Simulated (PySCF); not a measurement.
# C7H8O: runs on many settings, part 2 of 2

PySCF 2.14.0. Atoms count from 0.

## Step 6: Indirect couplings: HF/def2-SVP

What the job is given:

```
{"job": {"kind": "j", "xc": "HF", "basis": "def2-SVP", "scf": {"max_cycle": 63}}, "charge": 0, "multiplicity": 1}
O      2.665276    -0.009696    -1.270893
C      2.592918    -0.065978    -1.193313
C      0.565671    -0.173122    -0.136845
C      0.227094     0.256547     1.309370
C     -0.923020     1.019592     0.684477
C     -1.459930     0.163576    -0.448385
C     -0.624037    -1.099539    -0.480655
C     -0.259302     1.037424    -0.660811
H      2.273929    -1.489138     0.039606
H      0.977875     0.923446     1.728600
H     -0.002470    -0.540493     2.017051
H     -1.505193     1.794381     1.152634
H     -2.452998     0.284059    -0.845425
H     -0.546985    -1.514975    -1.483434
H     -0.852999    -1.890370     0.234312
H     -0.032204     1.819769    -1.355919
```

With the program's defaults for keys left out, this is: HF/def2-SVP indirect spin-spin coupling, non-relativistic, gas phase.

The program printed:

```text
final grid: 132640 points
cycle   1  E = -225.9211285791  dE =  3.895e+01  |g| = 1.165e+00  |ddm| = 4.963e+01
cycle   2  E = -226.1767693840  dE = -2.556e-01  |g| = 4.922e-01  |ddm| = 1.060e+01
cycle   3  E = -226.2242919795  dE = -4.752e-02  |g| = 2.705e-01  |ddm| = 2.365e+00
cycle   4  E = -226.2507897956  dE = -2.650e-02  |g| = 7.095e-02  |ddm| = 2.905e+00
cycle   5  E = -226.2549233255  dE = -4.134e-03  |g| = 3.530e-02  |ddm| = 1.462e+00
cycle   6  E = -226.2566524917  dE = -1.729e-03  |g| = 1.754e-02  |ddm| = 1.380e+00
cycle   7  E = -226.2571158550  dE = -4.634e-04  |g| = 7.058e-03  |ddm| = 8.542e-01
cycle   8  E = -226.2572047513  dE = -8.890e-05  |g| = 3.213e-03  |ddm| = 3.927e-01
cycle   9  E = -226.2572249274  dE = -2.018e-05  |g| = 1.223e-03  |ddm| = 1.908e-01
cycle  10  E = -226.2572276120  dE = -2.685e-06  |g| = 4.187e-04  |ddm| = 3.170e-02
cycle  11  E = -226.2572279802  dE = -3.682e-07  |g| = 1.531e-04  |ddm| = 9.872e-03
cycle  12  E = -226.2572280199  dE = -3.966e-08  |g| = 6.253e-05  |ddm| = 4.512e-03
cycle  13  E = -226.2572280227  dE = -2.823e-09  |g| = 1.942e-05  |ddm| = 8.682e-04
cycle  14  E = -226.2572280232  dE = -5.257e-10  |g| = 3.938e-06  |ddm| = 9.876e-04
converged SCF energy = -226.2572280232

Indirect spin-spin couplings (Hz)
  i      j    bonds     total        FC       PSO       DSO        SD
  0 O    1 C    1  20147.076 20520.681   170.813  -544.418         -
  0 O    2 C    2   -666.721  -667.032     0.151     0.160         -
  0 O    3 C    3     19.057    18.790     0.170     0.097         -
  0 O    4 C    4    -39.717   -39.916     0.122     0.077         -
  0 O    5 C    4    -39.807   -40.005     0.121     0.077         -
  0 O    6 C    3     18.525    18.258     0.170     0.097         -
  0 O    7 C    3    158.887   158.638     0.204     0.046         -
  0 O    8 H    2  -1617.154 -1620.305     1.938     1.213         -
  0 O    9 H    4    -18.202   -18.984     0.511     0.271         -
  0 O   10 H    4     -0.402    -1.221     0.435     0.384         -
  0 O   11 H    5    -18.856   -19.260     0.150     0.255         -
  0 O   12 H    5    -18.819   -19.224     0.150     0.255         -
  0 O   13 H    4    -18.205   -18.990     0.514     0.270         -
  0 O   14 H    4     -0.436    -1.256     0.435     0.385         -
  0 O   15 H    4      3.458     3.144     0.279     0.035         -
  1 C    2 C    1    841.736   839.827     0.288     1.621         -
  1 C    3 C    2    -23.906   -24.236    -0.321     0.651         -
  1 C    4 C    3     50.378    50.379    -0.338     0.337         -
  1 C    5 C    3     50.396    50.394    -0.336     0.338         -
  1 C    6 C    2    -23.778   -24.110    -0.321     0.653         -
  1 C    7 C    2   -187.729  -187.918    -0.360     0.549         -
  1 C    8 H    1   1542.359  1536.900    -3.279     8.738         -
  1 C    9 H    3     23.444    22.194    -0.965     2.216         -
  1 C   10 H    3      2.985     2.028    -0.862     1.820         -
  1 C   11 H    4     21.280    20.962    -0.346     0.664         -
  1 C   12 H    4     21.163    20.845    -0.345     0.664         -
  1 C   13 H    3     23.463    22.204    -0.970     2.229         -
  1 C   14 H    3      3.045     2.085    -0.861     1.821         -
  1 C   15 H    3      3.273     3.009    -0.590     0.854         -
  2 C    3 C    1    124.452   124.380    -0.193     0.264         -
  2 C    4 C    2      9.816     9.309     0.428     0.079         -
  2 C    5 C    2      9.597     9.091     0.427     0.079         -
  2 C    6 C    1    124.332   124.248    -0.180     0.264         -
  2 C    7 C    1     34.164    32.253     1.638     0.272         -
  2 C    8 H    2    184.234   184.610    -1.076     0.700         -
  2 C    9 H    2     -6.290    -6.383     0.101    -0.008         -
  2 C   10 H    2    -15.022   -15.112     0.175    -0.085         -
  2 C   11 H    3     28.615    28.701     0.488    -0.574         -
  2 C   12 H    3     28.480    28.566     0.489    -0.574         -
  2 C   13 H    2     -6.275    -6.369     0.101    -0.007         -
  2 C   14 H    2    -15.018   -15.111     0.178    -0.085         -
  2 C   15 H    2      5.939     5.974     0.246    -0.281         -
  3 C    4 C    1    151.862   151.516     0.086     0.260         -
  3 C    5 C    2     -3.154    -3.219     0.061     0.004         -
  3 C    6 C    2     -0.265    -0.201    -0.112     0.047         -
  3 C    7 C    2    -42.242   -42.141    -0.152     0.051         -
  3 C    8 H    3      7.957     7.885    -0.118     0.190         -
  3 C    9 H    1    216.200   214.941     0.311     0.948         -
  3 C   10 H    1    221.550   220.437     0.170     0.943         -
  3 C   11 H    2     -7.732    -7.729     0.301    -0.304         -
  3 C   12 H    3      0.386     0.546     0.346    -0.505         -
  3 C   13 H    3      6.726     6.870     0.317    -0.461         -
  3 C   14 H    3      2.729     2.659    -0.076     0.147         -
  3 C   15 H    3      2.724     2.905     0.253    -0.434         -
  4 C    5 C    1     93.720    94.191    -0.733     0.261         -
  4 C    6 C    2     -3.293    -3.357     0.059     0.004         -
  4 C    7 C    1     77.469    77.986    -0.779     0.262         -
  4 C    8 H    4     17.351    17.274     0.280    -0.203         -
  4 C    9 H    2    -19.153   -19.291     0.188    -0.050         -
  4 C   10 H    2    -15.786   -15.895     0.243    -0.134         -
  4 C   11 H    1    286.707   285.768    -0.146     1.085         -
  4 C   12 H    2     -3.956    -3.899     0.188    -0.246         -
  4 C   13 H    3     12.138    12.288     0.369    -0.519         -
  4 C   14 H    3      2.621     2.614     0.148    -0.141         -
  4 C   15 H    2    -10.913   -10.824     0.298    -0.388         -
  5 C    6 C    1    151.963   151.620     0.083     0.260         -
  5 C    7 C    1     77.824    78.346    -0.784     0.262         -
  5 C    8 H    4     17.399    17.323     0.279    -0.203         -
  5 C    9 H    3     12.061    12.211     0.369    -0.519         -
  5 C   10 H    3      2.579     2.573     0.150    -0.144         -
  5 C   11 H    2     -3.882    -3.824     0.188    -0.246         -
  5 C   12 H    1    286.720   285.782    -0.146     1.084         -
  5 C   13 H    2    -19.086   -19.224     0.190    -0.053         -
  5 C   14 H    2    -15.850   -15.958     0.241    -0.133         -
  5 C   15 H    2    -10.782   -10.691     0.299    -0.390         -
  6 C    7 C    2    -42.080   -41.978    -0.152     0.051         -
  6 C    8 H    3      7.859     7.786    -0.119     0.191         -
  6 C    9 H    3      6.750     6.894     0.318    -0.461         -
  6 C   10 H    3      2.703     2.634    -0.076     0.146         -
  6 C   11 H    3      0.389     0.549     0.345    -0.505         -
  6 C   12 H    2     -7.725    -7.721     0.301    -0.304         -
  6 C   13 H    1    216.187   214.925     0.313     0.948         -
  6 C   14 H    1    221.533   220.418     0.172     0.943         -
  6 C   15 H    3      2.722     2.904     0.255    -0.437         -
  7 C    8 H    3    -49.547   -49.503     0.091    -0.136         -
  7 C    9 H    3      2.293     2.362     0.005    -0.075         -
  7 C   10 H    3     21.080    21.283     0.319    -0.521         -
  7 C   11 H    2    -15.678   -15.597     0.257    -0.338         -
  7 C   12 H    2    -15.626   -15.544     0.256    -0.339         -
  7 C   13 H    3      2.245     2.316     0.007    -0.078         -
  7 C   14 H    3     21.086    21.288     0.318    -0.521         -
  7 C   15 H    1    330.668   330.046    -0.522     1.144         -
  8 H    9 H    4      7.178     7.092    -0.209     0.295         -
  8 H   11 H    5      3.853     4.148     0.845    -1.140         -
  8 H   12 H    5      3.815     4.110     0.844    -1.139         -
  8 H   13 H    4      7.224     7.135    -0.220     0.310         -
  8 H   15 H    4      3.547     3.830     0.677    -0.960         -
  9 H   10 H    2    -19.215   -18.750     1.771    -2.236         -
  9 H   11 H    3      3.746     3.955     0.551    -0.759         -
  9 H   12 H    4     -1.131    -0.440     1.431    -2.122         -
  9 H   13 H    4      0.262     0.902     1.352    -1.992         -
  9 H   14 H    4     -0.728    -0.244     1.071    -1.555         -
  9 H   15 H    4     -0.616    -0.304     0.581    -0.894         -
 10 H   11 H    3      0.160     0.610     0.944    -1.394         -
 10 H   12 H    4     -0.452     0.035     1.011    -1.499         -
 10 H   13 H    4     -0.728    -0.245     1.068    -1.551         -
 10 H   15 H    4      0.704     1.507     1.544    -2.348         -
 11 H   12 H    3      4.026     4.200     0.414    -0.588         -
 11 H   13 H    4     -1.121    -0.430     1.431    -2.123         -
 11 H   14 H    4     -0.452     0.034     1.009    -1.495         -
 11 H   15 H    3      3.650     4.068     0.782    -1.201         -
 12 H   13 H    3      3.728     3.939     0.556    -0.768         -
 12 H   14 H    3      0.167     0.617     0.943    -1.393         -
 12 H   15 H    3      3.590     4.011     0.786    -1.208         -
 13 H   14 H    2    -19.282   -18.820     1.767    -2.229         -
 13 H   15 H    4     -0.613    -0.295     0.592    -0.910         -
 14 H   15 H    4      0.759     1.563     1.546    -2.349         -
```

Run time: 15 s. Hardware: 1 thread of Arm Neoverse V2, shared host; peak memory 0.76 GiB.

It converged, yet the result is unsound: one atom of the first bond was moved so that the bond is 0.1 times as long; the reference is near a triplet instability, so Fermi-contact and spin-dipole terms are unreliable. Its HOMO lies at -6.85 eV, against -5.84 eV in step 4 (KT2/pcSseg-1), a different level, so the two don't compare directly.

## Step 7: Side by side: NMR shifts

Shifts (ppm) of some atoms, chosen among heavy atoms and hydrogens apart, means over like atoms, with basis size and wall time:

```
         run     C1    C2    C3    C4     H8   H10     O0  functions   time
KT2/pcSseg-1  192.0  60.3  44.4  16.9   9.82  2.26  626.9        176   27 s
  BP86/3-21G  174.3  54.3  40.5  18.6  10.70  2.80  594.7         88  9.7 s
```

## Step 8: What came out

What follows sums up all 2 parts.

| quantity | value |
| --- | --- |
| ¹³C shifts against TMS (KT2/pcSseg-1, means over atoms taken as alike) | 192.0, 60.3, 44.4, 35.4, 16.9 ppm |
| ¹H shifts against TMS (KT2/pcSseg-1, means over atoms taken as alike) | 9.82, 3.35, 2.87, 2.26, 1.76 ppm |
| ¹⁷O shifts against H2O (KT2/pcSseg-1) | 626.9 ppm |
| range of the shift of O0 | 594.7 to 626.9 ppm |
| property runs in this session | 5, of which 1 failed and 2 gave unsound results |

**Reading.** Single values in the summary come from the first sound run of each kind (KT2/pcSseg-1), which need not be the best level. The most deshielded carbon is C1 (aldehyde carbonyl carbon), at 192.0 ppm: low-lying n→π* states of the double bond to the heteroatom give a large paramagnetic term (-248 ppm). H8 (hydrogen on an aldehyde carbonyl carbon) lies farthest downfield among hydrogen, at 9.82 ppm; the formyl region, downfield of aromatic protons. At KT2/pcSseg-1: The largest span, 1212 ppm, is at O0, where the paramagnetic term is -693 ppm. Across the 2 runs the shift of O0 moves most, between 594.7 (BP86/3-21G) and 626.9 ppm (KT2/pcSseg-1).
